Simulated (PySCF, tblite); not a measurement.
# CH₇B₃: geometry, infrared bands, NMR shifts and spin-spin couplings

Wanted: the infrared bands, NMR shifts and spin-spin couplings of CH₇B₃ (`BC(B)B`), by calculation.

Computed with tblite 0.8.0 and PySCF 2.14.0, with density-fitted response routines of our own, on a single molecule in the gas phase. Atoms count from 0, in the outputs and in this text.

**1. The molecule as given**

11 atoms, charge 0, multiplicity 1; geometry from: force field or distance geometry start.

Bonds of the start (Å): B0–C1 1.59, C1–B2 1.61, C1–B3 1.59, B0–H4 1.19, B0–H5 1.18, C1–H6 1.11, B2–H7 1.17, B2–H8 1.18, B3–H9 1.18, B3–H10 1.17.

**2. Relaxing the molecule with GFN2-xTB**

The job: settings as JSON, then the geometry in Å.

```
{"job": {"kind": "relax", "xc": "GFN2-xTB", "basis": "xTB"}, "charge": 0, "multiplicity": 1}
B     -0.766900    -1.316200    -0.012600
C      0.056900     0.007900    -0.333100
B      1.441500    -0.029200     0.491100
B     -0.791300     1.297000     0.063200
H     -1.126700    -1.557800     1.098900
H     -1.057400    -2.058500    -0.888900
H      0.288600     0.045300    -1.412900
H      2.069400    -1.021000     0.504700
H      2.069900     0.966800     0.570300
H     -1.932700     1.334800    -0.242200
H     -0.245900     2.333600     0.135600
```

The run is started by

```console
OMP_NUM_THREADS=1 python probes_run.py task.json out
```

One launch serves the whole session: the jobs run in the order shown.

The log of the run:

```text
step      E/eV     max force
  0    -254.37824    1.763
  1    -254.49816    1.388
  2    -254.69375    0.583
  3    -254.71103    0.354
  4    -254.71607    0.144
  5    -254.71746    0.109
  6    -254.71838    0.061
  7    -254.71871    0.053
  8    -254.71907    0.048
  9    -254.71946    0.070
 10    -254.72011    0.083
 11    -254.72123    0.108
 12    -254.72322    0.180
 13    -254.72649    0.246
 14    -254.73197    0.290
 15    -254.74152    0.361
 16    -254.75701    0.406
 17    -254.77489    0.488
 18    -254.75776    0.623
 19    -254.79343    0.306
 20    -254.80075    0.302
 21    -254.81622    0.282
 22    -254.82165    0.215
 23    -254.83184    0.180
 24    -254.83657    0.179
 25    -254.84570    0.305
 26    -254.85295    0.338
 27    -254.86354    0.302
 28    -254.87620    0.266
 29    -254.88901    0.440
 30    -254.91831    0.669
 31    -254.92678    0.791
 32    -254.97551    0.506
 33    -255.00232    0.512
 34    -255.01680    0.687
 35    -255.03353    0.254
 36    -255.04127    0.280
 37    -255.04713    0.266
 38    -255.05352    0.189
 39    -255.05764    0.160
 40    -255.06013    0.167
 41    -255.06320    0.181
 42    -255.06773    0.224
 43    -255.07411    0.239
 44    -255.08206    0.250
 45    -255.09000    0.289
 46    -255.09531    0.191
 47    -255.09996    0.257
 48    -255.10459    0.211
 49    -255.10966    0.148
 50    -255.11289    0.150
 51    -255.11631    0.139
 52    -255.11806    0.106
 53    -255.11916    0.086
 54    -255.11974    0.074
 55    -255.12022    0.057
 56    -255.12076    0.049
 57    -255.12152    0.065
 58    -255.12237    0.065
 59    -255.12297    0.062
 60    -255.12328    0.051
 61    -255.12350    0.045
 62    -255.12377    0.047
 63    -255.12412    0.050
 64    -255.12440    0.033
 65    -255.12451    0.028
 66    -255.12455    0.025
 67    -255.12460    0.018
 68    -255.12464    0.014
 69    -255.12466    0.008
```

The steps of the relaxation: (not every step is listed)

```
step  energy from step 0 (eV)  largest force (eV/Å)
   0                   0.0000                1.7632
   1                  -0.1199                1.3877
   2                  -0.3155                0.5826
   3                  -0.3328                0.3540
   4                  -0.3378                0.1442
   5                  -0.3392                0.1091
   6                  -0.3401                0.0610
   7                  -0.3405                0.0532
   8                  -0.3408                0.0480
  13                  -0.3483                0.2464
  18                  -0.3795                0.6229
  23                  -0.4536                0.1801
  28                  -0.4980                0.2657
  33                  -0.6241                0.5118
  38                  -0.6753                0.1887
  43                  -0.6959                0.2386
  48                  -0.7263                0.2109
  53                  -0.7409                0.0857
  58                  -0.7441                0.0649
  63                  -0.7459                0.0501
  64                  -0.7462                0.0335
  65                  -0.7463                0.0282
  66                  -0.7463                0.0254
  67                  -0.7464                0.0181
  68                  -0.7464                0.0142
  69                  -0.7464                0.0075
```

Distances of close pairs at the start and the end, largest changes first:

```
 bond  before (Å)  after (Å)  change (Å)
C1–B2       1.612      1.561      -0.051
C1–B3       1.593      1.561      -0.032
B0–C1       1.592      1.562      -0.030
B0–H4       1.193      1.168      -0.025
C1–H6       1.105      1.089      -0.016
B3–H9       1.182      1.168      -0.014
B0–H5       1.185      1.171      -0.014
B2–H8       1.180      1.171      -0.009
```

The next job starts from the end point, and lists it.

**3. Vibrational analysis with GFN2-xTB**

The job: settings as JSON, then the geometry in Å.

```
{"job": {"kind": "ir", "xc": "GFN2-xTB", "basis": "xTB"}, "charge": 0, "multiplicity": 1}
B     -0.677765    -1.234448    -0.281933
C      0.139449     0.077853    -0.502071
B      1.357944    -0.027565     0.468332
B     -0.753069     1.221504     0.075076
H     -1.066986    -1.551409     0.772672
H     -0.902504    -1.914698    -1.208259
H      0.427253     0.236957    -1.540101
H      1.221803    -0.201538     1.615039
H      2.436701     0.072060     0.024198
H     -1.144612     1.205813     1.175175
H     -1.032791     2.118141    -0.624092
```

The log of the run:

```text
mode    cm-1     km/mol
  1     184.4      0.98
  2     184.8      0.98
  3     210.2      0.00
  4     337.7      0.35
  5     350.9      0.32
  6     351.6      0.31
  7     759.5      7.73
  8     781.1      0.51
  9     781.4      0.49
 10     810.5      0.01
 11     828.2    196.91
 12     828.4    198.00
 13    1004.1     27.03
 14    1016.8     63.46
 15    1017.4     63.54
 16    1180.7     73.34
 17    1180.8     71.34
 18    1212.5     27.10
 19    1221.5     88.71
 20    1222.0     87.36
 21    2625.3    190.03
 22    2626.4    191.46
 23    2632.3     14.36
 24    2668.4      1.84
 25    2669.5      0.37
 26    2679.9    363.80
 27    2993.6     80.24
```

Which atoms move in the most intense modes:

```
cm⁻¹  km/mol                                atoms
 828   196.9  H8 20 %, H7 19 %, H10 16 %, H9 16 %
 828   198.0            H5 24 %, H4 23 %, B0 17 %
1222    88.7                     H6 53 %, C1 19 %
1222    87.4                     H6 53 %, C1 19 %
2625   190.0           H5 59 %, H10 16 %, H4 11 %
2626   191.5                    H8 42 %, H10 37 %
2680   363.8            H7 30 %, H9 29 %, H4 22 %
2994    80.2                              H6 93 %
```

**4. Shielding tensors: PBE0/pcSseg-1**

Same as in step 3 but for these lines:

```diff
@@ -1,2 +1,2 @@
-{"job": {"kind": "ir", "xc": "GFN2-xTB", "basis": "xTB"}, "charge": 0, "multiplicity": 1}
+{"job": {"kind": "nmr", "xc": "PBE0", "basis": "pcSseg-1"}, "charge": 0, "multiplicity": 1}
 B     -0.677765    -1.234448    -0.281933
```

Level: GIAO PBE0/pcSseg-1 NMR shielding, non-relativistic, gas phase.

The log of the run:

```text
coarse grid: 8688 points
cycle   1  E = -116.5757506965  dE =  5.900e-02  |g| = 2.951e-01  |ddm| = 2.652e+00
cycle   2  E = -116.5710395528  dE =  4.711e-03  |g| = 3.322e-01  |ddm| = 4.859e-01
cycle   3  E = -116.6003841342  dE = -2.934e-02  |g| = 2.922e-02  |ddm| = 2.883e-01
cycle   4  E = -116.6006201969  dE = -2.361e-04  |g| = 5.673e-03  |ddm| = 3.758e-02
cycle   5  E = -116.6006306287  dE = -1.043e-05  |g| = 1.561e-03  |ddm| = 9.797e-03
cycle   6  E = -116.6006313188  dE = -6.902e-07  |g| = 1.118e-04  |ddm| = 2.329e-03
final grid: 82440 points
cycle   7  E = -116.6205412569  dE = -2.838e-05  |g| = 6.425e-03  |ddm| = 2.043e-02
cycle   8  E = -116.6205370020  dE =  4.255e-06  |g| = 7.734e-03  |ddm| = 1.275e-02
cycle   9  E = -116.6205532029  dE = -1.620e-05  |g| = 5.822e-04  |ddm| = 6.605e-03
cycle  10  E = -116.6205532977  dE = -9.483e-08  |g| = 6.091e-05  |ddm| = 5.286e-04
cycle  11  E = -116.6205532988  dE = -1.076e-09  |g| = 1.619e-05  |ddm| = 1.122e-04
cycle  12  E = -116.6205532989  dE = -8.379e-11  |g| = 1.783e-06  |ddm| = 3.065e-05
converged SCF energy = -116.6205532989

GIAO shielding tensors (ppm)
atom      isotropic    diamagn.    paramagn.     s11        s22        s33       span
  0 B       29.822     193.974    -164.152    -26.592    -14.427    130.487    157.079
  1 C       57.517     258.944    -201.427    -91.772    132.108    132.215    223.987
  2 B       29.888     193.967    -164.079    -26.487    -14.347    130.497    156.984
  3 B       29.867     193.960    -164.093    -26.484    -14.368    130.454    156.938
  4 H       23.974      30.080      -6.106     17.663     26.643     27.617      9.954
  5 H       24.770      29.772      -5.001     19.286     26.956     28.068      8.781
  6 H       23.314      33.081      -9.767     18.096     25.922     25.924      7.828
  7 H       23.981      30.084      -6.103     17.677     26.645     27.621      9.944
  8 H       24.775      29.773      -4.999     19.296     26.961     28.067      8.770
  9 H       23.978      30.081      -6.102     17.673     26.641     27.622      9.949
 10 H       24.775      29.772      -4.996     19.297     26.959     28.071      8.774
```

Wall time 3.8 s (1 thread of AMD EPYC 9R45, shared host); peak memory 0.48 GiB.

The references, computed at this level on geometries of the same kind, shield at (ppm): 1H TMS 31.72, 13C TMS 186.9, 11B BF3·OEt2 100.1. Their shielding less the atom's gives the shift. The references are single molecules in the gas phase. Atoms listed in one row are averaged.

```
                  atoms                          environment  σ (ppm)  δ (ppm)  δ scaled to CDCl3
                     C1                 sp3 CH bonded to 3 B     57.5    129.4              124.4
                     H6  hydrogen on an sp3 CH bonded to 3 B    23.31     8.40               8.03
H4, H5, H7, H8, H9, H10      hydrogen on a boron bonded to C    24.38     7.34                  –
             B0, B2, B3               boron bonded to C, 2 H     29.9     70.2                  –
```

The scaled column applies a straight-line fit of computed shieldings to shifts measured in CDCl3 (root-mean-square error 0.16 ppm for H, 1.9 ppm for C).

The run also stored atomic charges by several schemes (e):

```
     atoms  Mulliken    IAO  Hirshfeld  ESP fit
B0, B2, B3      0.13   0.07       0.16     0.36
        C1     -0.71  -0.49      -0.20    -0.26
```

Mayer bond orders: B0–C1 0.98, C1–B2 0.98, C1–B3 0.98.

**5. J couplings: B3LYP/pcJ-1**

Same as in step 4 but for these lines:

```diff
@@ -1,2 +1,2 @@
-{"job": {"kind": "nmr", "xc": "PBE0", "basis": "pcSseg-1"}, "charge": 0, "multiplicity": 1}
+{"job": {"kind": "j", "xc": "B3LYP", "basis": "pcJ-1"}, "charge": 0, "multiplicity": 1}
 B     -0.677765    -1.234448    -0.281933
```

Method: B3LYP/pcJ-1 indirect spin-spin coupling, non-relativistic, gas phase.

The log of the run:

```text
coarse grid: 8688 points
cycle   1  E = -116.7756920817  dE =  8.671e-04  |g| = 3.610e-01  |ddm| = 2.491e+00
cycle   2  E = -116.7594970278  dE =  1.620e-02  |g| = 4.351e-01  |ddm| = 5.735e-01
cycle   3  E = -116.8097702424  dE = -5.027e-02  |g| = 4.381e-02  |ddm| = 3.624e-01
cycle   4  E = -116.8102754320  dE = -5.052e-04  |g| = 7.561e-03  |ddm| = 4.893e-02
cycle   5  E = -116.8102932304  dE = -1.780e-05  |g| = 2.357e-03  |ddm| = 1.185e-02
cycle   6  E = -116.8102947457  dE = -1.515e-06  |g| = 1.931e-04  |ddm| = 3.001e-03
final grid: 82440 points
cycle   7  E = -116.8363506481  dE = -6.656e-05  |g| = 5.771e-03  |ddm| = 1.473e-02
cycle   8  E = -116.8363437890  dE =  6.859e-06  |g| = 7.670e-03  |ddm| = 9.733e-03
cycle   9  E = -116.8363588806  dE = -1.509e-05  |g| = 3.215e-04  |ddm| = 5.718e-03
cycle  10  E = -116.8363589012  dE = -2.062e-08  |g| = 1.267e-04  |ddm| = 3.267e-04
cycle  11  E = -116.8363589061  dE = -4.922e-09  |g| = 1.037e-05  |ddm| = 1.388e-04
cycle  12  E = -116.8363589062  dE = -2.819e-11  |g| = 3.342e-06  |ddm| = 1.955e-05
converged SCF energy = -116.8363589062

Indirect spin-spin couplings (Hz)
  i      j    bonds     total        FC       PSO       DSO        SD
  0 B    1 C    1     31.432    35.311    -3.829     0.163    -0.214
  0 B    2 B    2     -0.983    -2.075     0.818    -0.017     0.291
  0 B    3 B    2     -0.987    -2.077     0.818    -0.017     0.289
  0 B    4 H    1    134.815   135.436    -1.606     0.386     0.598
  0 B    5 H    1    145.896   146.587    -1.635     0.369     0.576
  0 B    6 H    2     -3.444    -2.516    -0.471    -0.425    -0.031
  0 B    7 H    3      1.397     1.438     0.055    -0.061    -0.035
  0 B    8 H    3      0.442     0.274     0.486    -0.349     0.031
  0 B    9 H    3      1.365     1.410     0.055    -0.064    -0.037
  0 B   10 H    3      0.414     0.247     0.484    -0.348     0.030
  1 C    2 B    1     31.530    35.406    -3.826     0.163    -0.213
  1 C    3 B    1     31.555    35.429    -3.825     0.163    -0.213
  1 C    4 H    2      5.771     6.483    -0.509    -0.204         -
  1 C    5 H    2      1.911     2.495    -0.418    -0.166         -
  1 C    6 H    1    139.516   137.751     1.047     0.718         -
  1 C    7 H    2      5.764     6.477    -0.509    -0.204         -
  1 C    8 H    2      1.914     2.498    -0.417    -0.167         -
  1 C    9 H    2      5.769     6.481    -0.508    -0.204         -
  1 C   10 H    2      1.910     2.494    -0.418    -0.166         -
  2 B    3 B    2     -0.979    -2.064     0.818    -0.018     0.285
  2 B    4 H    3      1.358     1.403     0.055    -0.064    -0.036
  2 B    5 H    3      0.411     0.244     0.484    -0.348     0.030
  2 B    6 H    2     -3.428    -2.502    -0.469    -0.426    -0.031
  2 B    7 H    1    134.715   135.336    -1.606     0.387     0.598
  2 B    8 H    1    145.872   146.562    -1.636     0.370     0.576
  2 B    9 H    3      1.401     1.442     0.056    -0.062    -0.035
  2 B   10 H    3      0.459     0.292     0.487    -0.350     0.031
  3 B    4 H    3      1.403     1.443     0.055    -0.061    -0.035
  3 B    5 H    3      0.452     0.284     0.486    -0.350     0.031
  3 B    6 H    2     -3.390    -2.463    -0.468    -0.427    -0.032
  3 B    7 H    3      1.365     1.411     0.055    -0.063    -0.037
  3 B    8 H    3      0.427     0.260     0.485    -0.348     0.030
  3 B    9 H    1    134.822   135.444    -1.606     0.386     0.598
  3 B   10 H    1    145.798   146.488    -1.635     0.370     0.576
  4 H    5 H    2      3.322     3.522     2.018    -2.218         -
  4 H    6 H    3     10.238    10.534     2.017    -2.314         -
  4 H    7 H    4      0.502     0.502    -0.517     0.517         -
  4 H    8 H    4     -0.535    -0.460     1.052    -1.127         -
  4 H    9 H    4      0.505     0.505    -0.517     0.518         -
  4 H   10 H    4     -0.526    -0.452     1.048    -1.122         -
  5 H    6 H    3      9.179     9.369    -0.016    -0.173         -
  5 H    7 H    4     -0.526    -0.452     1.048    -1.122         -
  5 H    8 H    4     -0.566    -0.521     0.837    -0.882         -
  5 H    9 H    4     -0.533    -0.459     1.053    -1.127         -
  5 H   10 H    4     -0.565    -0.520     0.838    -0.883         -
  6 H    7 H    3     10.250    10.547     2.018    -2.315         -
  6 H    8 H    3      9.176     9.365    -0.013    -0.176         -
  6 H    9 H    3     10.240    10.536     2.018    -2.314         -
  6 H   10 H    3      9.168     9.357    -0.014    -0.175         -
  7 H    8 H    2      3.302     3.502     2.019    -2.219         -
  7 H    9 H    4      0.503     0.502    -0.517     0.518         -
  7 H   10 H    4     -0.533    -0.459     1.053    -1.127         -
  8 H    9 H    4     -0.525    -0.451     1.048    -1.122         -
  8 H   10 H    4     -0.567    -0.522     0.839    -0.884         -
  9 H   10 H    2      3.313     3.513     2.019    -2.219         -
```

It took 7.4 s on 1 thread of AMD EPYC 9R45, shared host; peak memory 0.73 GiB.

A choice of the couplings up to four bonds, sorted by the number of bonds, with means over like pairs; isotopes 11B, 13C, 1H:

```
 pair  bonds  J (Hz)  Fermi contact (Hz)
B0–H4      1   140.3               141.0
C1–H6      1   139.5               137.8
B0–C1      1    31.5                35.4
C1–H4      2     3.8                 4.5
B0–H6      2    -3.4                -2.5
H4–H5      2     3.3                 3.5
H4–H6      3     9.7                10.0
```

The spin-dipole term was solved for some atoms only; pairs without it lack that part.

Quadrupole couplings from the field gradients of the same density:

```
atom  isotope  eQq/h (MHz)     η
  B3      11B        5.364  0.20
  B2      11B        5.363  0.20
  B0      11B        5.363  0.20
```

Shifts (PBE0/pcSseg-1, unscaled) and these couplings together give the proton spectrum at 500 MHz below. Couplings to quadrupolar nuclei are left out.

1H NMR δ 8.40 (m, 1H), 7.34 (br, 6H).

**6. What came out**

```
                                                                    quantity                    value
                                   strongest single infrared mode (GFN2-xTB)    2680 cm⁻¹, 364 km/mol
                                                zero-point energy (GFN2-xTB)            49.1 kcal/mol
                                      13C shifts against TMS (PBE0/pcSseg-1)                129.4 ppm
      1H shifts against TMS (PBE0/pcSseg-1, means over atoms taken as alike)           8.40, 7.34 ppm
11B shifts against BF3·OEt2 (PBE0/pcSseg-1, means over atoms taken as alike)                 70.2 ppm
                                 largest coupling of the table (B3LYP/pcJ-1)  1J(B,H) B0–H4, 140.3 Hz
```

What this shows: Relaxing lowered the energy by 0.746 eV in 69 steps; the close pair that moved most is C1–B2, from 1.612 to 1.561 Å. All 27 modes are real, so the xTB geometry is a minimum. The strongest single mode, at 2680 cm⁻¹, is spread over several atoms, H7, H9, H4 among them. GFN2-xTB is a fitted tight-binding method: band positions and strengths are rough. Its intensities can rank the bands wrongly. At PBE0/pcSseg-1: The widest tensor belongs to C1: span 224 ppm, with a paramagnetic part of -201 ppm. Of the pairs tabulated at B3LYP/pcJ-1, B0–H4 (mean over like pairs) couples most strongly (140.3 Hz; Fermi contact 141.0 Hz).
